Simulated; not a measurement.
# Sr2SeS: an axial (c/a) deformation path

Program: an electronic-structure code. Level of theory: DFT PBE, scalar-relativistic, plane waves, PAW. These are calculated values, not measurements.

**1. The structure to begin with**

It takes space group R-3m (No. 166, trigonal). Conventional cell: a = 4.356 Å, b = 4.356 Å, c = 21.367 Å, α = 90.00°, β = 90.00°, γ = 120.00°. Sr (site symmetry 3m) is surrounded by 3 S at 3.05 Å and 3 Se at 3.12 Å. Around Se (site symmetry -3m) lie 6 Sr at 3.12 Å. S (site symmetry -3m) is surrounded by 6 Sr at 3.05 Å.

As a file:

```
CELL_PARAMETERS angstrom
2.17815 1.25756 7.12217
-2.17815 1.25756 7.12217
0.00000 -2.51511 7.12217
ATOMIC_POSITIONS crystal
Sr 0.24718 0.24718 0.24718
Sr 0.75282 0.75282 0.75282
Se 0.00000 0.00000 0.00000
S 0.50000 0.50000 0.50000
```

Source of the structure: the Materials Project (structure only). Such an entry need not be the stable form.

**2. Probe: one point on a coarse mesh**

File input.yaml:

```yaml
crystal:
  lattice:
    - [2.1781528691, 1.2575571453, 7.1221724763]
    - [-2.1781528691, 1.2575571453, 7.1221724763]
    - [0.0, -2.5151142906, 7.1221724763]
  atoms:
    - { symbol: Sr, position: [0.24718407, 0.24718407, 0.24718407] }
    - { symbol: Sr, position: [0.75281593, 0.75281593, 0.75281593] }
    - { symbol: Se, position: [0.0, 0.0, 0.0] }
    - { symbol: S, position: [0.5, 0.5, 0.5] }
basis:
  ecutwfc: 420
kpoints:
  mp_grid: { grid: [6, 6, 6] }
hamiltonian:
  xc: pbe
scf:
  occupations: { method: gaussian, width: 0.1 }
output:
  forces: true
  stress: true
  eigenvalues: true
```

The run is started by

```
> dft run input.yaml --threads 1 --pin off --max-ram 1228MiB --backend cpu --events-out ev --progress --plain --runs-dir out
```

**Question.** How long does this run take on 1 thread of an x86-64 CPU, shared host, and how much memory does it need?

About 3.8 s, with a peak of 0.49 GiB.
